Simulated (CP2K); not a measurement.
**BLYP-D3(BJ)/DZVP-MOLOPT-SR-GTH (core potential) run of CH4ClGa (SMILES [CH3][GaH][Cl])**

What is the vertical singlet–triplet gap of CH4ClGa at BLYP-D3(BJ)/DZVP-MOLOPT-SR-GTH (core potential)? 

Program for the calculation: CP2K 2026.2.

3 further runs of the same task are left out: 3 set aside as unsound or not needed.

### Step 1. Starting point

The species is CH4ClGa (7 atoms), meant as a singlet with charge 0. As SMILES, `[CH3][GaH][Cl]`. The coordinates come from a PBE0-D4/def2-TZVP relaxation.

Bond lengths: C1–Ga2 1.952 Å, Ga2–Cl3 2.160 Å, C1–H4 1.093 Å, C1–H5 1.089 Å, C1–H6 1.093 Å, Ga2–H7 1.560 Å. Angles: C1–Ga2–Cl3 116.2°, C1–Ga2–H7 130.1°, Cl3–Ga2–H7 113.7°, Ga2–C1–H4 110.2°, Ga2–C1–H5 110.9°, Ga2–C1–H6 109.9°, H4–C1–H5 109.3°, H4–C1–H6 107.4°, H5–C1–H6 109.1°.

### Step 2. The energy at BLYP-D3(BJ)/DZVP-MOLOPT-SR-GTH (core potential)

The input, molecule.xyz:

```xyz
7

C     -0.730500     0.588300    -0.200700
Ga     0.846300    -0.538100     0.035700
Cl     0.865000    -1.794800     1.792800
H     -0.435900     1.637200    -0.283800
H     -1.418300     0.473600     0.636300
H     -1.245900     0.318700    -1.126000
H      2.119300    -0.684800    -0.854300
```

The input, mol.inp:

```
&global
  project mol
  run_type ENERGY
  print_level MEDIUM
&end global

&force_eval
  method Quickstep
  &dft
    basis_set_file_name BASIS_MOLOPT
    potential_file_name GTH_POTENTIALS
    charge 0
    multiplicity 1
    &qs
      method GPW
      eps_default 1.0E-10
    &end qs
    &mgrid
      cutoff 400
      rel_cutoff 50
      ngrids 4
    &end mgrid
    &poisson
      periodic NONE
      poisson_solver MULTIPOLE
    &end poisson
    # SCF settings
    &scf
      scf_guess ATOMIC
      eps_scf 1.0E-06
      max_scf 80
      added_mos 10
      &diagonalization
        algorithm STANDARD
      &end diagonalization
      &mixing
        method PULAY_MIXING
        alpha 0.3
        nbuffer 8
      &end mixing
    &end scf
    # exchange and correlation
    &xc
      &xc_functional BLYP
      &end xc_functional
      &vdw_potential
        potential_type PAIR_POTENTIAL
        &pair_potential
          type DFTD3(BJ)
          parameter_file_name dftd3.dat
          reference_functional BLYP
          r_cutoff 15
        &end pair_potential
      &end vdw_potential
    &end xc
    &print
      &moments
        periodic F
        reference COM
        max_moment 1
      &end moments
      &mo ON
        energies T
        occupation_numbers T
        ndigits 6
        &each
          qs_scf 0
        &end each
        add_last NUMERIC
      &end mo
      &hirshfeld OFF
      &end hirshfeld
    &end print
  &end dft
  # structure
  &subsys
    # box in angstrom
    &cell
      abc [angstrom] 10.5 10.4 9.9
      periodic NONE
    &end cell
    &topology
      coord_file_name molecule.xyz
      coord_file_format XYZ
      &center_coordinates
      &end center_coordinates
    &end topology
    &kind C
      basis_set DZVP-MOLOPT-SR-GTH-q4
      potential GTH-BLYP-q4
    &end kind
    &kind Ga
      basis_set DZVP-MOLOPT-SR-GTH-q13
      potential GTH-BLYP-q13
    &end kind
    &kind Cl
      basis_set DZVP-MOLOPT-SR-GTH-q7
      potential GTH-BLYP-q7
    &end kind
    &kind H
      basis_set DZVP-MOLOPT-SR-GTH-q1
      potential GTH-BLYP-q1
    &end kind
  &end subsys
&end force_eval
```

Started as:

```
$ OMP_NUM_THREADS=1 cp2k.psmp -i mol.inp -o mol.out
```

The log of the run:

```text
CP2K| version string:                                       CP2K version 2026.2
[...]
 GLOBAL| Method name                                                        CP2K
[...]
 GLOBAL| Run type                                                         ENERGY
[...]
 DFT| Spin restricted Kohn-Sham (RKS) calculation                            RKS
 DFT| Multiplicity                                                             1
[...]
 DFT| Charge                                                                   0
[...]
 FUNCTIONAL| BECKE88:
 FUNCTIONAL| LYP:
[...]
 QS| Method:                                                                 GPW
[...]
 QS| Density cutoff [a.u.]:                                                200.0
[...]
 QS| Relative density cutoff [a.u.]:                                        25.0
[...]
                             - Atoms:                                          7
[...]
                             - Spherical basis functions:                     71
[...]
 Number of electrons:                                                         28
[...]
     1 NoMix/Diag. 0.30E+00    1.6     1.05544064       -96.7675371306 -9.68E+01
[...]
    26 Pulay/Diag. 0.30E+00    2.0     0.00000052       -97.3944249844  2.77E-06
  *** SCF run converged in    26 steps ***
[...]
  Overlap energy of the core charge distribution:               0.00000099992641
  Self energy of the core charge distribution:               -150.00057066973474
  Core Hamiltonian energy:                                     43.28419497830559
  Hartree energy:                                              25.49145705070586
  Exchange-correlation energy:                                -16.16004995877611
  Dispersion energy:                                           -0.00945738487668
  Total energy:                                               -97.39442498444969
[...]
                     Mulliken Population Analysis
 #  Atom  Element  Kind  Atomic population                           Net charge
       1     C        1          4.286672                             -0.286672
       2     Ga       2         12.762022                              0.237978
       3     Cl       3          7.222043                             -0.222043
       4     H        4          0.939841                              0.060159
       5     H        4          0.935444                              0.064556
       6     H        4          0.940318                              0.059682
       7     H        4          0.913661                              0.086339
 # Total charge                             28.000000                 -0.000000
[...]
  Dipole moment [Debye]
    X= -0.7294124E+00 Y=  0.1687082E+01 Z= -0.1698025E+01  Total=      2.5023142
 ENERGY| Total FORCE_EVAL ( QS ) energy [hartree]            -97.394424984449685
[...]
```

It took 54 s on 1 thread of Intel Xeon Platinum 8259CL at 2.50GHz (Skylake/Cascade Lake), shared host; peak memory 1.4 GiB.

### Step 3. The triplet

molecule.xyz is that of step 2.

The input, job.inp:

```
&GLOBAL
  PROJECT_NAME job
  RUN_TYPE ENERGY
  PRINT_LEVEL MEDIUM
&END
&FORCE_EVAL
  METHOD QUICKSTEP
  &DFT
    BASIS_SET_FILE_NAME BASIS_MOLOPT
    POTENTIAL_FILE_NAME GTH_POTENTIALS
    CHARGE 0
    MULTIPLICITY 3
    UKS T
    &QS
      METHOD GPW
      EPS_DEFAULT 1.0E-10
    &END
    &MGRID
      CUTOFF 400
      REL_CUTOFF 50
      NGRIDS 4
    &END
    &POISSON
      PERIODIC NONE
      POISSON_SOLVER MULTIPOLE
    &END
    &SCF
      SCF_GUESS ATOMIC
      EPS_SCF 1.0E-06
      MAX_SCF 40
      &OT ON
        MINIMIZER DIIS
        PRECONDITIONER FULL_ALL
      &END
      &OUTER_SCF
        EPS_SCF 1.0E-06
        MAX_SCF 5
      &END
    &END
    &XC
      &XC_FUNCTIONAL BLYP
      &END
      &VDW_POTENTIAL
        POTENTIAL_TYPE PAIR_POTENTIAL
        &PAIR_POTENTIAL
          TYPE DFTD3(BJ)
          PARAMETER_FILE_NAME dftd3.dat
          REFERENCE_FUNCTIONAL BLYP
          R_CUTOFF 15
        &END
      &END
    &END
    &PRINT
      &MOMENTS
        PERIODIC F
        REFERENCE COM
        MAX_MOMENT 1
      &END
      &MO_CUBES
        NLUMO 5
        NHOMO -1
        WRITE_CUBE F
      &END
      &HIRSHFELD OFF
      &END
    &END
  &END
  &SUBSYS
    &CELL
      ABC [angstrom] 10.5 10.4 9.9
      PERIODIC NONE
    &END
    &TOPOLOGY
      COORD_FILE_NAME molecule.xyz
      COORD_FILE_FORMAT XYZ
      &CENTER_COORDINATES
      &END
    &END
    &KIND C
      BASIS_SET DZVP-MOLOPT-SR-GTH-q4
      POTENTIAL GTH-BLYP-q4
    &END
    &KIND Ga
      BASIS_SET DZVP-MOLOPT-SR-GTH-q13
      POTENTIAL GTH-BLYP-q13
    &END
    &KIND Cl
      BASIS_SET DZVP-MOLOPT-SR-GTH-q7
      POTENTIAL GTH-BLYP-q7
    &END
    &KIND H
      BASIS_SET DZVP-MOLOPT-SR-GTH-q1
      POTENTIAL GTH-BLYP-q1
    &END
  &END
&END
```

Started as:

```
$ OMP_NUM_THREADS=1 cp2k.psmp -i job.inp > job.out 2>&1
```

The log of the run:

```text
CP2K| version string:                                       CP2K version 2026.2
[...]
 GLOBAL| Method name                                                        CP2K
[...]
 GLOBAL| Run type                                                         ENERGY
[...]
 DFT| Spin unrestricted (spin-polarized) Kohn-Sham calculation               UKS
 DFT| Multiplicity                                                             3
[...]
 DFT| Charge                                                                   0
[...]
 FUNCTIONAL| BECKE88:
 FUNCTIONAL| LYP:
[...]
 QS| Method:                                                                 GPW
[...]
 QS| Density cutoff [a.u.]:                                                200.0
[...]
 QS| Relative density cutoff [a.u.]:                                        25.0
[...]
                             - Atoms:                                          7
[...]
                             - Spherical basis functions:                     71
[...]
 Number of electrons:                                                         15
[...]
     1 OT DIIS     0.15E+00    3.1     0.12694870       -94.5925846299 -9.46E+01
[...]
     6 OT DIIS     0.15E+00    3.4     0.00000080       -97.2226072580 -2.31E-09
  *** SCF run converged in     6 steps ***
[...]
  Overlap energy of the core charge distribution:               0.00000099992641
  Self energy of the core charge distribution:               -150.00057066973474
  Core Hamiltonian energy:                                     43.23989986029920
  Hartree energy:                                              25.62861935750687
  Exchange-correlation energy:                                -16.08109942107692
  Dispersion energy:                                           -0.00945738487668
  Total energy:                                               -97.22260725795586
[...]
                     Mulliken Population Analysis
 #  Atom  Element  Kind  Atomic population (alpha,beta) Net charge  Spin moment
       1     C        1         2.254049     1.929428    -0.183477     0.324621
       2     Ga       2         7.054072     6.058075    -0.112148     0.995997
       3     Cl       3         3.731400     3.334851    -0.066251     0.396549
       4     H        4         0.471809     0.453314     0.074877     0.018495
       5     H        4         0.464949     0.459567     0.075484     0.005382
       6     H        4         0.472019     0.453020     0.074961     0.018999
       7     H        4         0.551702     0.311744     0.136554     0.239958
 # Total charge and spin       15.000000    13.000000    -0.000000     2.000000
[...]
  Dipole moment [Debye]
    X= -0.1466662E+01 Y=  0.1442366E+01 Z= -0.7326672E+00  Total=      2.1836485
[...]
 HOMO - LUMO gap [eV] :    0.815629
 ENERGY| Total FORCE_EVAL ( QS ) energy [hartree]            -97.222607257955858
[...]
```

It took 2.8 min on 1 thread of Intel Xeon Platinum 8259CL at 2.50GHz (Skylake/Cascade Lake), shared host; peak memory 1.1 GiB.

### Step 4. What came out

Level: BLYP-D3(BJ)/DZVP-MOLOPT-SR-GTH (core potential).

```
                                        quantity          value
                           singlet: total energy   -97.39442 Eh
                          singlet: dipole moment         2.50 D
                            singlet: HOMO energy       -6.57 eV
                            singlet: LUMO energy       -2.04 eV
                          singlet: HOMO–LUMO gap        4.53 eV
                      singlet: dispersion energy  -24.83 kJ/mol
                           triplet: total energy   -97.22261 Eh
                          triplet: dipole moment         2.18 D
     triplet: HOMO energy (highest over α and β)       -2.11 eV
                      triplet: dispersion energy  -24.83 kJ/mol
                                   triplet: ⟨S²⟩          2.004
vertical energy of the triplet above the singlet       4.675 eV
```

What this shows: At this shape the triplet lies 4.68 eV (451 kJ/mol) above the singlet.
